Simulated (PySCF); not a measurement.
# C5H11As: NMR shifts, electronic excitations and K edges in gas and solvents, part 2 of 2

PySCF 2.14.0. Atoms count from 0. The steps go on from the part before.

### Step 5. TDDFT and polarisability: PBE0/def2-SVPD

The job: settings as JSON, then the geometry in Å.

```
{"job": {"kind": "uv", "xc": "PBE0", "basis": "def2-SVPD", "dynamic": true, "nstates": 6, "ntriplets": 0}, "charge": 0, "multiplicity": 1}
C      1.210867    -1.465292    -0.839034
C      0.850981    -0.178335    -0.787546
C      0.494402     0.579714     0.439606
C      1.170478     1.944468     0.513518
As    -1.492438     0.836917     0.588673
C     -2.058503    -1.036273     0.445452
H      1.297014    -2.071709     0.068614
H      1.437761    -1.955614    -1.789005
H      0.785046     0.390848    -1.725176
H      0.752187    -0.015462     1.332452
H      0.882421     2.488353     1.425910
H      0.895163     2.572433    -0.349823
H      2.267168     1.839582     0.508357
H     -1.682922     1.168624    -0.892738
H     -1.954839    -1.513476     1.430606
H     -3.118931    -1.067991     0.157149
H     -1.457739    -1.586248    -0.293573
```

With the program's defaults for keys left out, this is: TDDFT PBE0/def2-SVPD, vertical, gas phase, core orbitals frozen in the response.

Standard output:

```text
coarse grid: 60424 points
cycle   1  E = -2432.0363248583  dE = -4.744e-01  |g| = 4.103e-01  |ddm| = 6.137e+00
cycle   2  E = -2432.0265228683  dE =  9.802e-03  |g| = 4.524e-01  |ddm| = 1.357e+00
cycle   3  E = -2432.0779704763  dE = -5.145e-02  |g| = 4.880e-02  |ddm| = 6.794e-01
cycle   4  E = -2432.0786016870  dE = -6.312e-04  |g| = 2.283e-02  |ddm| = 1.264e-01
cycle   5  E = -2432.0787230427  dE = -1.214e-04  |g| = 8.122e-03  |ddm| = 4.240e-02
cycle   6  E = -2432.0787398725  dE = -1.683e-05  |g| = 2.633e-03  |ddm| = 1.712e-02
cycle   7  E = -2432.0787416010  dE = -1.728e-06  |g| = 3.599e-04  |ddm| = 4.877e-03
final grid: 128208 points
cycle   8  E = -2432.0786979080  dE = -4.351e-07  |g| = 4.785e-04  |ddm| = 1.854e-02
cycle   9  E = -2432.0786978306  dE =  7.739e-08  |g| = 7.304e-04  |ddm| = 2.306e-03
cycle  10  E = -2432.0786979692  dE = -1.386e-07  |g| = 9.832e-05  |ddm| = 1.149e-03
cycle  11  E = -2432.0786979717  dE = -2.484e-09  |g| = 2.289e-05  |ddm| = 2.224e-04
cycle  12  E = -2432.0786979718  dE = -1.273e-10  |g| = 8.879e-06  |ddm| = 5.656e-05
converged SCF energy = -2432.0786979718

Static polarisability (au): isotropic 97.299, principal 79.147 101.217 111.534

Singlet excitations
state   eV       nm        f      main configurations
  1   5.8012    213.7   0.27770   H->L 0.90
  2   6.0011    206.6   0.03657   H->L+1 0.97
  3   6.2156    199.5   0.06183   H->L+2 0.95
  4   6.7300    184.2   0.06324   H->L+3 0.65, H-1->L 0.24
  5   6.7700    183.1   0.15985   H-1->L 0.52, H->L+3 0.19, H->L+4 0.09
  6   6.8710    180.4   0.05884   H->L+4 0.81, H->L+3 0.10
```

It took 1.8 min on 1 thread, shared host.

The orbitals next to the gap, with their largest atomic shares:

```tsv
orbital	eV	atoms
HOMO−3	-9.25	As4 28 %, C5 24 %, H13 19 %
HOMO−2	-8.87	C2 19 %, As4 15 %, C3 13 %
HOMO−1	-7.62	As4 23 %, C0 19 %, C1 18 %
HOMO	-6.58	As4 46 %, C0 15 %, C1 11 %
LUMO	-0.05	C0 28 %, C1 24 %, As4 19 %
LUMO+1	0.52	As4 37 %, C5 16 %, H13 14 %
LUMO+2	0.69	As4 22 %, C3 13 %, C5 10 %
```

With each of the 6 states as a Gaussian band of 0.4 eV half-width at 1/e, the curve within the window shown has maxima at 212 nm (ε 14,000), 184 nm (ε 12,000) L/(mol cm). Beyond the last state computed it falls off for lack of states. The curve at chosen wavelengths:

```
 nm  ε (L/mol/cm)
173          4495
176          7331
178          9158
181         11121
183         11658
186         11310
189         10110
191          9245
194          8382
196          8274
199          8858
202         10117
204         11121
207         12511
209         13166
212         13505
215         12976
217         12178
220         10492
222          9174
225          7138
228          5250
230          4153
233          2803
235          2102
238          1316
```

Further results of this job:

```tsv
property	computed
dipole moment (D)	0.62
polarisability (Å³)	14.42
HOMO–LUMO gap (eV)	6.53
−ε(HOMO) (eV)	6.58
C6 with itself (au)	3409
```

### Step 6. TDDFT and polarisability: PBE0/def2-SVPD in acetonitrile

The job, as its differences from that of step 5:

```diff
@@ -1,2 +1,2 @@
-{"job": {"kind": "uv", "xc": "PBE0", "basis": "def2-SVPD", "dynamic": true, "nstates": 6, "ntriplets": 0}, "charge": 0, "multiplicity": 1}
+{"job": {"kind": "uv", "xc": "PBE0", "basis": "def2-SVPD", "solvent": "acetonitrile", "nstates": 6, "ntriplets": 0}, "charge": 0, "multiplicity": 1}
 C      1.210867    -1.465292    -0.839034
```

Method: TDDFT PBE0/def2-SVPD, vertical, IEF-PCM acetonitrile (non-equilibrium linear response), core orbitals frozen in the response.

Standard output:

```text
coarse grid: 60424 points
cycle   1  E = -2432.0412716263  dE = -4.785e-01  |g| = 4.050e-01  |ddm| = 6.146e+00
cycle   2  E = -2432.0353704525  dE =  5.901e-03  |g| = 4.339e-01  |ddm| = 1.380e+00
cycle   3  E = -2432.0821080520  dE = -4.674e-02  |g| = 3.454e-02  |ddm| = 6.400e-01
cycle   4  E = -2432.0823704376  dE = -2.624e-04  |g| = 2.014e-02  |ddm| = 9.663e-02
cycle   5  E = -2432.0824661146  dE = -9.568e-05  |g| = 5.565e-03  |ddm| = 3.773e-02
cycle   6  E = -2432.0824736770  dE = -7.562e-06  |g| = 2.046e-03  |ddm| = 1.291e-02
final grid: 128208 points
cycle   7  E = -2432.0824290665  dE =  8.815e-07  |g| = 3.101e-03  |ddm| = 1.934e-02
cycle   8  E = -2432.0824250520  dE =  4.015e-06  |g| = 4.988e-03  |ddm| = 1.281e-02
cycle   9  E = -2432.0824314995  dE = -6.448e-06  |g| = 3.174e-04  |ddm| = 7.870e-03
cycle  10  E = -2432.0824315204  dE = -2.088e-08  |g| = 2.161e-05  |ddm| = 4.707e-04
cycle  11  E = -2432.0824315205  dE = -1.301e-10  |g| = 1.483e-05  |ddm| = 1.100e-04
converged SCF energy = -2432.0824315205

Static polarisability (au): isotropic 141.497, principal 120.281 139.480 164.731

Singlet excitations
state   eV       nm        f      main configurations
  1   5.7561    215.4   0.41690   H->L 0.93
  2   6.0651    204.4   0.04914   H->L+1 0.97
  3   6.2811    197.4   0.09106   H->L+2 0.95
  4   6.6791    185.6   0.22588   H-1->L 0.85
  5   6.8843    180.1   0.06932   H->L+3 0.87
  6   6.9304    178.9   0.03924   H->L+4 0.83
```

Wall time 86 s (1 thread, shared host).

This run: HOMO -6.58 eV, LUMO 0.00 eV; lowest singlet 5.76 eV.

### Step 7. Ultraviolet spectrum: PBE0/def2-SVPD in tetrahydrofuran

The job, as its differences from that of step 6:

```diff
@@ -1,2 +1,2 @@
-{"job": {"kind": "uv", "xc": "PBE0", "basis": "def2-SVPD", "solvent": "acetonitrile", "nstates": 6, "ntriplets": 0}, "charge": 0, "multiplicity": 1}
+{"job": {"kind": "uv", "xc": "PBE0", "basis": "def2-SVPD", "solvent": "tetrahydrofuran", "nstates": 6, "ntriplets": 0}, "charge": 0, "multiplicity": 1}
 C      1.210867    -1.465292    -0.839034
```

Level: TDDFT PBE0/def2-SVPD, vertical, IEF-PCM tetrahydrofuran (non-equilibrium linear response), core orbitals frozen in the response.

Standard output:

```text
coarse grid: 60424 points
cycle   1  E = -2432.0404649927  dE = -4.778e-01  |g| = 4.058e-01  |ddm| = 6.144e+00
cycle   2  E = -2432.0338731281  dE =  6.592e-03  |g| = 4.368e-01  |ddm| = 1.368e+00
cycle   3  E = -2432.0813986433  dE = -4.753e-02  |g| = 3.624e-02  |ddm| = 6.448e-01
cycle   4  E = -2432.0816918748  dE = -2.932e-04  |g| = 2.072e-02  |ddm| = 9.953e-02
cycle   5  E = -2432.0817927467  dE = -1.009e-04  |g| = 5.941e-03  |ddm| = 3.828e-02
cycle   6  E = -2432.0818014431  dE = -8.696e-06  |g| = 2.117e-03  |ddm| = 1.336e-02
final grid: 128208 points
cycle   7  E = -2432.0817565988  dE =  1.028e-06  |g| = 3.216e-03  |ddm| = 1.939e-02
cycle   8  E = -2432.0817521457  dE =  4.453e-06  |g| = 5.218e-03  |ddm| = 1.324e-02
cycle   9  E = -2432.0817592121  dE = -7.066e-06  |g| = 3.495e-04  |ddm| = 8.169e-03
cycle  10  E = -2432.0817592376  dE = -2.550e-08  |g| = 2.210e-05  |ddm| = 5.123e-04
cycle  11  E = -2432.0817592377  dE = -1.023e-10  |g| = 1.424e-05  |ddm| = 9.181e-05
converged SCF energy = -2432.0817592377

Static polarisability (au): isotropic 131.892, principal 110.086 131.969 153.623

Singlet excitations
state   eV       nm        f      main configurations
  1   5.7334    216.2   0.42495   H->L 0.93
  2   6.0389    205.3   0.05188   H->L+1 0.97
  3   6.2583    198.1   0.09711   H->L+2 0.96
  4   6.6754    185.7   0.22898   H-1->L 0.85
  5   6.8578    180.8   0.05968   H->L+3 0.85
  6   6.9099    179.4   0.04831   H->L+4 0.84
```

Run time: 82 s. Hardware: 1 thread, shared host.

In short: HOMO -6.57 eV, LUMO 0.00 eV; lowest singlet 5.73 eV.

### Step 8. Core excitations: BHandHLYP/def2-SVPD+aug-pcX-1+pcseg-1

The job, as its differences from that of step 7:

```diff
@@ -1,2 +1,2 @@
-{"job": {"kind": "uv", "xc": "PBE0", "basis": "def2-SVPD", "solvent": "tetrahydrofuran", "nstates": 6, "ntriplets": 0}, "charge": 0, "multiplicity": 1}
+{"job": {"kind": "xas", "xc": "BHandHLYP", "basis": {"default": "aug-pcX-1", "H": "pcseg-1", "As": "def2-SVPD"}}, "charge": 0, "multiplicity": 1}
 C      1.210867    -1.465292    -0.839034
```

Method: core-valence-separated TDA BHandHLYP/aug-pcX-1 H:pcseg-1 As:def2-SVPD, K edges, non-relativistic, gas phase.

Standard output:

```text
coarse grid: 60424 points
cycle   1  E = -2432.5179304645  dE = -3.157e-01  |g| = 3.264e-01  |ddm| = 4.680e+00
cycle   2  E = -2432.5377115380  dE = -1.978e-02  |g| = 2.116e-01  |ddm| = 7.140e-01
cycle   3  E = -2432.5474946538  dE = -9.783e-03  |g| = 4.722e-02  |ddm| = 2.790e-01
cycle   4  E = -2432.5480688036  dE = -5.741e-04  |g| = 1.319e-02  |ddm| = 8.754e-02
cycle   5  E = -2432.5481191725  dE = -5.037e-05  |g| = 2.704e-03  |ddm| = 2.314e-02
cycle   6  E = -2432.5481208105  dE = -1.638e-06  |g| = 6.155e-04  |ddm| = 4.699e-03
final grid: 128208 points
cycle   7  E = -2432.5480897755  dE = -3.125e-07  |g| = 4.660e-04  |ddm| = 8.297e-03
cycle   8  E = -2432.5480897980  dE = -2.257e-08  |g| = 4.111e-04  |ddm| = 1.712e-03
cycle   9  E = -2432.5480898419  dE = -4.387e-08  |g| = 6.478e-05  |ddm| = 5.565e-04
cycle  10  E = -2432.5480898428  dE = -8.804e-10  |g| = 2.033e-05  |ddm| = 1.066e-04
converged SCF energy = -2432.5480898428

C K edge
   eV          f      from atoms
  282.623   0.05544   C0
  282.748   0.06447   C1
  285.144   0.01823   C5
  285.292   0.03443   C2
  285.465   0.00762   C3
  285.591   0.00939   C0
  285.660   0.02979   C5
  285.943   0.00126   C0 C1
  285.970   0.04347   C1 C0
  286.022   0.02236   C5
  286.086   0.01587   C2
  286.167   0.02809   C3
  286.222   0.02392   C3
  286.258   0.01860   C5
  286.330   0.00848   C3
  286.417   0.01968   C2
  286.485   0.00396   C5
  286.678   0.00287   C0
  286.738   0.00570   C3
  286.829   0.01498   C5
  286.892   0.00028   C0 C1
  286.897   0.00159   C1 C0
  286.899   0.00015   C3
  286.917   0.00135   C2
```

Run time: 64 s. Hardware: 1 thread, shared host.

### Step 9. Comparing the runs: NMR shifts

Shifts (ppm) of some atoms, chosen among heavy atoms and hydrogens apart, with basis size and wall time:

```tsv
run	C1	C0	C2	C3	H8	H9	As4	functions	time
PBE0/pcSseg-1 in acetonitrile	153.2	118.9	40.7	21.6	5.69	1.88	416	181	68 s
PBE0/pcSseg-1 in tetrahydrofuran	152.9	118.7	40.6	21.5	5.66	1.83	416	181	65 s
```

The continuum's effect on the ground state:

```tsv
solvent	ε	polarisation energy (Eh)	μ (D)
tetrahydrofuran	7.43	-0.0033	0.80
acetonitrile	35.69	-0.0041	0.83
```

### Step 10. Comparing the runs: electronic excitations

Excitations and ground-state properties, with basis size and wall time:

```tsv
run	lowest singlet (eV)	brightest (eV)	f	gap (eV)	α (Å³)	μ (D)	functions	time
PBE0/def2-SVPD	5.80	5.80	0.278	6.53	14.42	0.62	226	1.8 min
PBE0/def2-SVPD in acetonitrile	5.76	5.76	0.417	6.58	20.97	0.87	226	86 s
PBE0/def2-SVPD in tetrahydrofuran	5.73	5.73	0.425	6.57	19.54	0.82	226	82 s
```

The continuum's effect on the ground state:

```tsv
solvent	ε	polarisation energy (Eh)	μ (D)
tetrahydrofuran	7.43	-0.0034	0.82
acetonitrile	35.69	-0.0042	0.87
```

### Step 11. What came out

What follows sums up all 2 parts.

| quantity | value |
| --- | --- |
| point group | C1 |
| rotational constants (main isotopes) | 2.92, 1.81, 1.21 GHz |
| ¹³C shifts against TMS (PBE0/pcSseg-1, acetonitrile) | 153.2, 118.9, 40.7, 21.6, 5.4 ppm |
| ¹H shifts against TMS (PBE0/pcSseg-1, acetonitrile, means over atoms taken as alike) | 5.69, 5.35, 5.06, 2.65, 1.88, 1.33, 0.85 ppm |
| ⁷⁵As shifts against AsH3 (PBE0/pcSseg-1, acetonitrile) | 416 ppm |
| lowest singlet (PBE0/def2-SVPD) | 5.80 eV (214 nm), f = 0.278 |
| C K edge | first line 282.62 eV, strongest 282.75 eV (f = 0.064) |
| range of the shift of C1 | 152.9 to 153.2 ppm |
| range of the lowest singlet | 5.73 to 5.80 eV |

In words: The optimisation took 5 steps and gained 0.052 eV; among the close pairs (by a distance rule), As4–H13 changed most, from 1.510 to 1.530 Å. No frequency check was run at this level, so the end point may be a saddle. H8 (hydrogen on an alkene CH) lies farthest downfield among hydrogen, at 5.69 ppm; attached to an sp2 carbon and in the plane of the double bond. At PBE0/pcSseg-1: The widest tensor belongs to As4: span 260 ppm, with a paramagnetic part of -1377 ppm. At the C edge the strongest single line lifts a 1s electron of C1 into several orbitals, led by LUMO+2 (weight 0.58), 0.1 eV above the first line. Absolute edge energies from this method are off by several eV; spacings are better. Across the 2 runs the shift of C1 moves most, between 152.9 (PBE0/pcSseg-1 in tetrahydrofuran) and 153.2 ppm (PBE0/pcSseg-1 in acetonitrile). Part of that comes from the computed reference. The continuum holds electrostatics alone: no hydrogen bonds to the solvent, and the gas-phase geometry is kept. The lowest singlet runs from 5.73 eV (PBE0/def2-SVPD in tetrahydrofuran) to 5.80 eV (PBE0/def2-SVPD), while the orbital gap spans 6.53 to 6.58 eV. The lowest state need not be the same one in every run. Spin-orbit coupling is left out, which matters for shieldings and couplings at and beside the heavy atoms.
